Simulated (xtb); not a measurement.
# GFN1-xTB run of BSiNH6Se (SMILES NB[Se][SiH3])

We compute a geometry optimisation of BSiNH6Se. 

The calculation is run with xtb 6.7.1 later snapshot.

1 further run of the same task is left out (set aside as unsound or not needed).

## Step 1: The structure to begin with

The species is BSiNH6Se (10 atoms), meant as a singlet with charge 0. SMILES: `NB[Se][SiH3]`. All atoms were displaced at random from a relaxed shape. The run starts from this shape.

Bond lengths: N1–B2 1.339 Å, B2–Se3 1.876 Å, Se3–Si4 2.283 Å, N1–H5 0.974 Å, N1–H6 1.111 Å, B2–H7 1.224 Å, Si4–H8 1.673 Å, Si4–H9 1.438 Å, Si4–H10 1.386 Å. Some angles: N1–B2–Se3 130.3°, B2–Se3–Si4 102.4°, N1–B2–H7 112.8°, Se3–B2–H7 116.5°, B2–N1–H5 133.3°, B2–N1–H6 118.6°, Se3–Si4–H8 108.1°, Se3–Si4–H9 116.2°, Se3–Si4–H10 110.1°, H5–N1–H6 108.1°.

## Step 2: A geometry optimisation at GFN1-xTB

File input.inp:

```
$opt
   engine=lbfgs
$end
```

File geom.xyz:

```xyz
10
BH6NSeSi
N     -0.802790     1.296330    -0.768290
B      0.079140     0.563490    -1.460660
Se     1.013180    -0.989100    -0.975990
Si     0.630720    -1.107800     1.271340
H     -1.311890     2.100380    -0.975900
H     -1.010140     1.020310     0.287260
H      0.179710     0.920380    -2.626950
H     -0.937910    -1.639040     1.505470
H      0.498790     0.147220     1.961180
H      1.495500    -2.021460     1.853860
```

Command:

```
$ xtb geom.xyz --input input.inp --gfn 1 -o tight > run.log 2> xtb.err
```

The program printed:

```text
* xtb version 6.7.1
[...]
          :  # basis functions                  40          :
[...]
          :  # electrons                        24          :
[...]
          :  Hamiltonian                  GFN1-xTB          :
[...]
          :  net charge                          0          :
          :  unpaired electrons                  0          :
[...]
   *** convergence criteria satisfied after 11 iterations ***
[...]
   *** GEOMETRY OPTIMIZATION CONVERGED AFTER 15 CYCLES ***
[...]
   *** convergence criteria satisfied after 3 iterations ***
[...]
         ::                     SUMMARY                     ::
         :::::::::::::::::::::::::::::::::::::::::::::::::::::
         :: total energy             -13.139460018850 Eh    ::
         :: gradient norm              0.000330045224 Eh/a0 ::
         :: HOMO-LUMO gap              4.993399208841 eV    ::
         ::.................................................::
         :: SCC energy               -13.263477355708 Eh    ::
         :: -> electrostatic           0.017499830716 Eh    ::
         :: repulsion energy           0.127706792020 Eh    ::
         :: dispersion energy         -0.003689455163 Eh    ::
         :: halogen bond corr.         0.000000000000 Eh    ::
         :: add. restraining           0.000000000000 Eh    ::
         :: total charge              -0.000000000000 e     ::
         :::::::::::::::::::::::::::::::::::::::::::::::::::::
[...]
        12        2.0000           -0.4048961             -11.0178 (HOMO)
        13                         -0.2213921              -6.0244 (LUMO)
[...]
     #   Z sym  total        # sym  WBO       # sym  WBO       # sym  WBO
 ---------------------------------------------------------------------------
     1   7      3.270 --     2      1.366     5      0.927     6      0.917
     2   5      3.441 --     1      1.366     3      1.003     7      0.960
     3  34      2.491 --     4      1.406     2      1.003
     4  14      4.374 --     3      1.406    10      0.944     8      0.939
                             9      0.939
     5   1      0.962 --     1      0.927
     6   1      0.959 --     1      0.917
     7   1      0.990 --     2      0.960
     8   1      0.987 --     4      0.939
     9   1      0.987 --     4      0.939
    10   1      0.987 --     4      0.944
 ---------------------------------------------------------------------------
[...]
          | TOTAL ENERGY              -13.139460018850 Eh   |
          | GRADIENT NORM               0.000330045224 Eh/α |
          | HOMO-LUMO GAP               4.993399208841 eV   |
           -------------------------------------------------
[...]
```

Standard error:

```text
normal termination of xtb
```

It also wrote xtbopt.xyz:

```text
10
 energy: -13.139460018850 gnorm: 0.000330045224 xtb: 6.7.1
N           -0.86023850647030        1.22928237737482       -0.69517883928388
B            0.05868498293236        0.57020798234622       -1.50694706308092
Se           1.18104888180398       -0.88814355375291       -0.86708816214826
Si           0.53541151514171       -1.08705432237311        1.21858297251707
H           -1.43534916962916        1.97963065367790       -1.03275704304858
H           -1.01214574129985        1.00571751816816        0.27331212805592
H            0.16781196174178        0.90805242448181       -2.63610493493875
H           -0.86884178054473       -1.42222390537629        1.41512305526396
H            0.75377240869764        0.07966644180402        2.06291807726667
H            1.30453790301535       -2.16867020776076        1.80605868947887
```

Wall time 0.2 s (1 thread of Arm Neoverse N1, shared host).

Step by step:

```tsv
step	energy from the first frame kept (eV)
0	0.0000
1	-0.7373
2	-0.6317
3	-0.8359
4	-0.8412
5	-0.8531
6	-0.8558
7	-0.8580
8	-0.8590
9	-0.8596
10	-0.8604
11	-0.8610
12	-0.8616
13	-0.8620
14	-0.8621
15	-0.8621
16	-0.8621
```

After the run. Bond lengths: N1–B2 1.392 Å, B2–Se3 1.948 Å, Se3–Si4 2.192 Å, N1–H5 1.004 Å, N1–H6 1.006 Å, B2–H7 1.184 Å, Si4–H8 1.457 Å, Si4–H9 1.457 Å, Si4–H10 1.451 Å. Some angles: N1–B2–Se3 122.9°, B2–Se3–Si4 102.2°, N1–B2–H7 118.8°, Se3–B2–H7 118.3°, B2–N1–H5 122.4°, B2–N1–H6 123.8°, Se3–Si4–H8 115.7°, Se3–Si4–H9 115.8°, Se3–Si4–H10 107.3°, H5–N1–H6 113.8°.

## Step 3: Results

Level: GFN1-xTB.

| quantity | value |
| --- | --- |
| total energy at the end | -13.13946 Eh |
| dipole moment | 2.53 D |
| HOMO energy | -11.02 eV |
| LUMO energy | -6.02 eV |
| HOMO–LUMO gap | 4.99 eV |
| dispersion energy | -9.69 kJ/mol |

In words: At the final geometry: Bond lengths: N1–B2 1.392 Å, B2–Se3 1.948 Å, Se3–Si4 2.192 Å, N1–H5 1.004 Å, N1–H6 1.006 Å, B2–H7 1.184 Å, Si4–H8 1.457 Å, Si4–H9 1.457 Å, Si4–H10 1.451 Å. Some angles: N1–B2–Se3 122.9°, B2–Se3–Si4 102.2°, N1–B2–H7 118.8°, Se3–B2–H7 118.3°, B2–N1–H5 122.4°, B2–N1–H6 123.8°, Se3–Si4–H8 115.7°, Se3–Si4–H9 115.8°, Se3–Si4–H10 107.3°, H5–N1–H6 113.8°. Mulliken charges run from -0.46 on N1 to +0.26 on B2.
